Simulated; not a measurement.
Crystal: GdO.

```xyz
2
Lattice="2.8018 0.0000 0.0000 0.0000 2.8018 0.0000 0.0000 0.0000 2.8018" Properties=species:S:1:pos:R:3 pbc="T T T"
Gd    0.0000    0.0000    0.0000
O     1.4009    1.4009    1.4009
```

The cell comes from a database or a generator and needn't be the stable form of this composition.

Base run:

| Property | Result |
| --- | --- |
| Program | unnamed code |
| Functional | r2SCAN |
| Potentials or basis | built-in PAW |
| Cutoff | 500 eV (not typed: the program's choice for these potentials) |
| k mesh | 9 × 9 × 9 |
| Occupations | fermi-dirac, width 0.05 eV |
| Spin | collinear spin, ferromagnetic start |
| Starting moments | [7.0, 0.0] μB |
| Hubbard terms | Gd f U = 4 eV |

Its results: band gap on the k mesh none (metal or under the smearing width); pressure 52.7 GPa; net moment 7.60 μB per cell; site moments Gd +7.18; O -0.01 μB.

**Question.** The run is repeated on the same cell with these changes: hubbard terms from Gd f U = 4 eV to Gd f U = 1 eV. What comes out?

**Answer.** Band gap on the k mesh none (metal or under the smearing width); pressure 50.7 GPa; net moment 7.56 μB per cell; site moments Gd +7.14; O +0.00 μB.

Caveats: the magnetic or orbital state may not be the lowest; the pressure on the cell as given is tens of GPa; spin-orbit coupling is left out, which moves the levels of the heavy elements; a cell with one magnetic atom can't hold antiferromagnetic order, which such compounds often take; the PAW data sets come from PBE, with cores solved anew for the run's functional, which leaves a small shift of forces and pressure; the density of states is complete only up to the lowest level of the last band computed.

Of two timed runs behind this (inputs of 2 atoms), the shorter needed 8 s of wall time and the longer 8.5 s, on 2 threads of Arm Neoverse V2. Launch command: `dft run input.yaml --threads 2 --pin off --max-ram 5632MiB --backend cpu --events-out ev --progress --plain --runs-dir out`. The hosts were shared, so the times are rough. The program was a development build.
